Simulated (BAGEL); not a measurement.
# Si2H3OF (SMILES F[Si]O[SiH3]): a chain of runs

We compute a single-point energy (HF/def2-SVP), then the energy (NEVPT2(2,2)/def2-SVP), then a single-point energy (CASPT2(2,2)/def2-SVP) of Si2H3OF. 

Program for the calculation: BAGEL 1.2.2.

2 further runs of the same task are left out: 2 set aside as unsound or not needed.

**1. The molecule**

Si2H3OF has 7 atoms, charge 0, and is taken as a singlet. As SMILES, `F[Si]O[SiH3]`. One bond was lengthened or shortened from a relaxed shape.

Bond lengths: F1–Si2 1.617 Å, Si2–O3 1.630 Å, O3–Si4 1.657 Å, Si4–H5 1.482 Å, Si4–H6 1.483 Å, Si4–H7 1.261 Å. Angles: F1–Si2–O3 101.9°, Si2–O3–Si4 146.4°, O3–Si4–H5 107.7°, O3–Si4–H6 109.7°, O3–Si4–H7 109.7°, H5–Si4–H6 109.9°, H5–Si4–H7 109.9°, H6–Si4–H7 109.9°.

**2. A single-point energy at HF/def2-SVP (density fitting with svp-jkfit) (run 1)**

File input.json:

```json
{ "bagel" : [

{
  "title" : "molecule",
  "basis" : "svp",
  "df_basis" : "svp-jkfit",
  "geometry" : [
    { "atom" : "F", "xyz" : [  1.62470526, -3.44628408,  2.98427061 ] },
    { "atom" : "Si", "xyz" : [ -0.39352224, -4.08123206,  0.77858228 ] },
    { "atom" : "O", "xyz" : [ -0.60063622, -1.38081343, -0.68803416 ] },
    { "atom" : "Si", "xyz" : [  0.36822636,  1.59285960, -0.82428342 ] },
    { "atom" : "H", "xyz" : [ -0.91584254,  2.80908733, -2.99520079 ] },
    { "atom" : "H", "xyz" : [ -0.31226401,  2.91699069,  1.55053540 ] },
    { "atom" : "H", "xyz" : [  2.72876452,  1.65502214, -1.14007177 ] }
  ]
},
{ "title" : "hf" },
{ "title" : "print", "file" : "orbitals.molden", "orbitals" : true }

]}
```

Started as:

```console
$ BAGEL_NUM_THREADS=1 BAGEL input.json > input.out
```

The log of the run:

```text
* using 1 threads per process

  ===============================================================
  ===============================================================

  *** Geometry ***

  { "atom" : "F", "xyz" : [      1.624705,     -3.446284,      2.984271 ] },
  { "atom" : "Si", "xyz" : [     -0.393522,     -4.081232,      0.778582 ] },
  { "atom" : "O", "xyz" : [     -0.600636,     -1.380813,     -0.688034 ] },
  { "atom" : "Si", "xyz" : [      0.368226,      1.592860,     -0.824283 ] },
  { "atom" : "H", "xyz" : [     -0.915843,      2.809087,     -2.995201 ] },
  { "atom" : "H", "xyz" : [     -0.312264,      2.916991,      1.550535 ] },
  { "atom" : "H", "xyz" : [      2.728765,      1.655022,     -1.140072 ] },

  Number of auxiliary basis functions:      464

  Since a DF basis is specified, we compute 2- and 3-index integrals:
    o Being stored without compression. Storage requirement is 0.023 GB

  Number of basis functions:       79
  Number of electrons      :       48

    * METHOD: MOLECULE                             0.20

  *** RHF ***

  === Nuclear Repulsion ===
   212.1494365583

      * DIIS with orbital gradients will be used.

  === RHF iteration (svp) ===
      0       -753.42818540          0.02168619           0.06
      1       -753.57212313          0.01574849           0.06
      2       -753.67738274          0.00121944           0.06
      3       -753.67882106          0.00048886           0.06
      4       -753.67895559          0.00011488           0.06
      5       -753.67897044          0.00002605           0.06
      6       -753.67897132          0.00000595           0.06
      7       -753.67897136          0.00000154           0.06
      8       -753.67897136          0.00000048           0.06
      9       -753.67897136          0.00000021           0.06
     10       -753.67897136          0.00000006           0.06
     11       -753.67897136          0.00000003           0.06
     12       -753.67897136          0.00000001           0.06
    * SCF iteration converged.

    * Permanent dipole moment:
           (   -0.009445,    -0.321113,     0.301555) a.u.

    * METHOD: HF                                   0.93

    * METHOD: PRINT                                0.02

  ===============================================================
```

It took 1.3 s on 1 thread of Arm Neoverse V1, shared host; peak memory 0.15 GiB.

**3. A single-point energy at NEVPT2(2,2)/def2-SVP (density fitting with svp-jkfit) (run 2)**

File nevpt2.json:

```json
{ "bagel" : [

{
  "title" : "molecule",
  "basis" : "svp",
  "df_basis" : "svp-jkfit",
  "angstrom" : false,
  "geometry" : [
    { "atom" : "F", "xyz" : [  1.62470526, -3.44628408,  2.98427061 ] },
    { "atom" : "Si", "xyz" : [ -0.39352224, -4.08123206,  0.77858228 ] },
    { "atom" : "O", "xyz" : [ -0.60063622, -1.38081343, -0.68803416 ] },
    { "atom" : "Si", "xyz" : [  0.36822636,  1.59285960, -0.82428342 ] },
    { "atom" : "H", "xyz" : [ -0.91584254,  2.80908733, -2.99520079 ] },
    { "atom" : "H", "xyz" : [ -0.31226401,  2.91699069,  1.55053540 ] },
    { "atom" : "H", "xyz" : [  2.72876452,  1.65502214, -1.14007177 ] }
  ]
},
{ "title" : "hf" },
{ "title" : "casscf", "nstate" : 1, "nact" : 2, "nclosed" : 23, "active" : [22, 29], "maxiter" : 200, "natocc" : true },
{ "title" : "nevpt2", "nstate" : 1, "nact" : 2, "nclosed" : 23, "active" : [22, 29], "maxiter" : 200, "natocc" : true, "ncore" : 12 },
{ "title" : "print", "file" : "orbitals.molden", "orbitals" : true }

]}
```

Started as:

```console
$ BAGEL_NUM_THREADS=1 BAGEL nevpt2.json > nevpt2.out
```

The log of the run:

```text
* using 1 threads per process

  ===============================================================
  ===============================================================

  *** Geometry ***

  { "atom" : "F", "xyz" : [      1.624705,     -3.446284,      2.984271 ] },
  { "atom" : "Si", "xyz" : [     -0.393522,     -4.081232,      0.778582 ] },
  { "atom" : "O", "xyz" : [     -0.600636,     -1.380813,     -0.688034 ] },
  { "atom" : "Si", "xyz" : [      0.368226,      1.592860,     -0.824283 ] },
  { "atom" : "H", "xyz" : [     -0.915843,      2.809087,     -2.995201 ] },
  { "atom" : "H", "xyz" : [     -0.312264,      2.916991,      1.550535 ] },
  { "atom" : "H", "xyz" : [      2.728765,      1.655022,     -1.140072 ] },

  Number of auxiliary basis functions:      464

  Since a DF basis is specified, we compute 2- and 3-index integrals:
    o Being stored without compression. Storage requirement is 0.023 GB

  Number of basis functions:       79
  Number of electrons      :       48

    * METHOD: MOLECULE                             0.20

  *** RHF ***

  === Nuclear Repulsion ===
   212.1494365583

      * DIIS with orbital gradients will be used.

  === RHF iteration (svp) ===
      0       -753.42818540          0.02168619           0.07
      1       -753.57212313          0.01574849           0.06
      2       -753.67738274          0.00121944           0.06
      3       -753.67882106          0.00048886           0.06
      4       -753.67895559          0.00011488           0.06
      5       -753.67897044          0.00002605           0.06
      6       -753.67897132          0.00000595           0.06
      7       -753.67897136          0.00000154           0.06
      8       -753.67897136          0.00000048           0.06
      9       -753.67897136          0.00000021           0.06
     10       -753.67897136          0.00000006           0.06
     11       -753.67897136          0.00000003           0.06
     12       -753.67897136          0.00000001           0.06
    * SCF iteration converged.

    * Permanent dipole moment:
           (   -0.009445,    -0.321113,     0.301555) a.u.

    * METHOD: HF                                   0.92

  ---------------------------
      CASSCF calculation
  ---------------------------

    ==== Active orbitals : =====
         Orbital 22
         Orbital 29
    ============================

    * nstate   :      1
    * nclosed  :     23
    * nact     :      2
    * nvirt    :     54
  === CASSCF iteration (svp) ===

    * Using the second-order algorithm

      0  0      -753.67936959     1.00e-04      0.02

      1  0      -753.68006740     1.16e-04      0.36

      2  0      -753.68061317     1.09e-04      0.33

      3  0      -753.68161813     1.44e-04      0.31

      4  0      -753.68453350     2.54e-04      0.32

      5  0      -753.68885270     4.31e-04      0.35

      6  0      -753.69162776     6.85e-04      0.32

      7  0      -753.69208028     3.20e-05      0.34

      8  0      -753.69208330     6.86e-06      0.32

      9  0      -753.69208334     1.67e-06      0.36

     10  0      -753.69208334     3.75e-07      0.35

     11  0      -753.69208334     8.04e-08      0.35

     12  0      -753.69208334     1.69e-08      0.31

     13  0      -753.69208334     3.53e-09      0.28

    * Second-order optimization converged. *

     guess   0:   closed 1.                   open ..

  === FCI iteration ===

      0  0      -753.67882397     6.99e-02      0.00
      1  0      -753.69207625     1.24e-03      0.00
      2  0 *    -753.69208334     5.35e-16      0.00

     * ci vector, state   0, <S^2> = 0.0000
       2.     0.9955328607
       .2    -0.0944156938

    * METHOD: CASSCF                               4.44

    * freezing 12 orbitals

  === DF-NEVPT2 calculation ===

    * 3-index integral transformation done
    * assembly done

      NEVPT2 correlation energy:   -0.5290886013      0.13

          (+0)     -0.4995028906
          (+0)'    -0.0027304795
          (+1)     -0.0048799959
          (+1)'    -0.0000000000
          (+2)     -0.0001235529
          (-1)     -0.0116422424
          (-1)'     0.0000000000
          (-2)     -0.0102094399

      NEVPT2 total energy:       -754.2211719391

    * METHOD: NEVPT2                               0.24

    * METHOD: PRINT                                0.02

  ===============================================================
```

Wall time 6 s (1 thread of Arm Neoverse V1, shared host); peak memory 0.15 GiB.

**4. The energy at CASPT2(2,2)/def2-SVP (density fitting with svp-jkfit) (run 3)**

Edit input.json of step 2 so:

```diff
@@ -6,2 +6,3 @@
   "df_basis" : "svp-jkfit",
+  "angstrom" : "false",
   "geometry" : [
@@ -17,3 +18,5 @@
 { "title" : "hf" },
-{ "title" : "print", "file" : "orbitals.molden", "orbitals" : true }
+{ "title" : "casscf", "nstate" : 1, "nact" : 2, "nclosed" : 23, "active" : [22, 29], "maxiter" : 200, "natocc" : "true" },
+{ "title" : "print", "file" : "orbitals.molden", "orbitals" : "true" },
+{ "title" : "smith", "method" : "caspt2", "ms" : "true", "xms" : "true", "sssr" : "true", "shift" : 0.2, "shift_imag" : "true", "ncore" : 12 }
```

Started as:

```console
$ BAGEL_NUM_THREADS=1 BAGEL input.json > input.out
```

The log of the run:

```text
* using 1 threads per process

  ===============================================================
  ===============================================================

  *** Geometry ***

  { "atom" : "F", "xyz" : [      1.624705,     -3.446284,      2.984271 ] },
  { "atom" : "Si", "xyz" : [     -0.393522,     -4.081232,      0.778582 ] },
  { "atom" : "O", "xyz" : [     -0.600636,     -1.380813,     -0.688034 ] },
  { "atom" : "Si", "xyz" : [      0.368226,      1.592860,     -0.824283 ] },
  { "atom" : "H", "xyz" : [     -0.915843,      2.809087,     -2.995201 ] },
  { "atom" : "H", "xyz" : [     -0.312264,      2.916991,      1.550535 ] },
  { "atom" : "H", "xyz" : [      2.728765,      1.655022,     -1.140072 ] },

  Number of auxiliary basis functions:      464

  Since a DF basis is specified, we compute 2- and 3-index integrals:
    o Being stored without compression. Storage requirement is 0.023 GB

  Number of basis functions:       79
  Number of electrons      :       48

    * METHOD: MOLECULE                             0.20

  *** RHF ***

  === Nuclear Repulsion ===
   212.1494365583

      * DIIS with orbital gradients will be used.

  === RHF iteration (svp) ===
      0       -753.42818540          0.02168619           0.06
      1       -753.57212313          0.01574849           0.06
      2       -753.67738274          0.00121944           0.06
      3       -753.67882106          0.00048886           0.06
      4       -753.67895559          0.00011488           0.06
      5       -753.67897044          0.00002605           0.06
      6       -753.67897132          0.00000595           0.06
      7       -753.67897136          0.00000154           0.06
      8       -753.67897136          0.00000048           0.06
      9       -753.67897136          0.00000021           0.06
     10       -753.67897136          0.00000006           0.06
     11       -753.67897136          0.00000003           0.06
     12       -753.67897136          0.00000001           0.06
    * SCF iteration converged.

    * Permanent dipole moment:
           (   -0.009445,    -0.321113,     0.301555) a.u.

    * METHOD: HF                                   0.92

  ---------------------------
      CASSCF calculation
  ---------------------------

    ==== Active orbitals : =====
         Orbital 22
         Orbital 29
    ============================

    * nstate   :      1
    * nclosed  :     23
    * nact     :      2
    * nvirt    :     54
  === CASSCF iteration (svp) ===

    * Using the second-order algorithm

      0  0      -753.67936959     1.00e-04      0.02

      1  0      -753.68006740     1.16e-04      0.35

      2  0      -753.68061317     1.09e-04      0.32

      3  0      -753.68161813     1.44e-04      0.30

      4  0      -753.68453350     2.54e-04      0.31

      5  0      -753.68885270     4.31e-04      0.32

      6  0      -753.69162776     6.85e-04      0.29

      7  0      -753.69208028     3.20e-05      0.32

      8  0      -753.69208330     6.86e-06      0.31

      9  0      -753.69208334     1.67e-06      0.34

     10  0      -753.69208334     3.75e-07      0.34

     11  0      -753.69208334     8.04e-08      0.35

     12  0      -753.69208334     1.69e-08      0.30

     13  0      -753.69208334     3.53e-09      0.27

    * Second-order optimization converged. *

     guess   0:   closed 1.                   open ..

  === FCI iteration ===

      0  0      -753.67882397     6.99e-02      0.00
      1  0      -753.69207625     1.24e-03      0.00
      2  0 *    -753.69208334     5.35e-16      0.00

     * ci vector, state   0, <S^2> = 0.0000
       2.     0.9955328607
       .2    -0.0944156938

    * METHOD: CASSCF                               4.27

    * METHOD: PRINT                                0.02

  === SMITH program ===

    * freezing 12 orbitals

    * Approximate memory requirement for SMITH calulation per MPI process:
      o Storage requirement for T-amplitude, lambda, and residual is 0.01 GB
      o Storage requirement for MO integrals is 0.00 GB
    * Calculating and saving rdm4f

    * Zeroth order energy : state  0       -1.0296699570

    * CASPT2 iteration is performed using orthogonal basis

      -------------------------------------------  CASPT2 iteration  ---------------------------------------------------
       #      aibj      arbs      arbi      airj      risj      airs      arst      rist         Etot      error   time
      ------------------------------------------------------------------------------------------------------------------

       0  -0.49822  -0.01233  -0.01184  -0.00555  -0.00019  -0.00238  -0.00000  -0.00000   -0.5305173  0.0010746   0.07
       1  -0.49842  -0.01238  -0.01188  -0.00568  -0.00021  -0.00245   0.00000  -0.00000   -0.5310275  0.0001848   0.06
       2  -0.49843  -0.01238  -0.01189  -0.00569  -0.00021  -0.00245  -0.00000  -0.00000   -0.5310424  0.0000431   0.06
       3  -0.49843  -0.01238  -0.01189  -0.00569  -0.00021  -0.00245   0.00000  -0.00000   -0.5310431  0.0000093   0.07
       4  -0.49843  -0.01238  -0.01189  -0.00569  -0.00021  -0.00245   0.00000  -0.00000   -0.5310431  0.0000018   0.07
       5  -0.49843  -0.01238  -0.01189  -0.00569  -0.00021  -0.00245  -0.00000  -0.00000   -0.5310431  0.0000003   0.07

      ------------------------------------------------------------------------------------------------------------------

    * CASPT2 energy : state  0     -754.2254886100
        w/o shift correction       -754.2231264592
        reference weight              0.8659265771

    * METHOD: SMITH                                0.59

  ===============================================================
```

Run time: 6.3 s. Hardware: 1 thread of Arm Neoverse V1, shared host; peak memory 0.16 GiB.

**5. Results**

```
                                 quantity          value
         run 1, HF/def2-SVP: total energy  -753.67897 Eh
        run 1, HF/def2-SVP: dipole moment         1.12 D
          run 1, HF/def2-SVP: HOMO energy      -10.23 eV
          run 1, HF/def2-SVP: LUMO energy        1.73 eV
        run 1, HF/def2-SVP: HOMO–LUMO gap       11.97 eV
run 2, NEVPT2(2,2)/def2-SVP: total energy  -754.22117 Eh
run 3, CASPT2(2,2)/def2-SVP: total energy  -754.22549 Eh
```
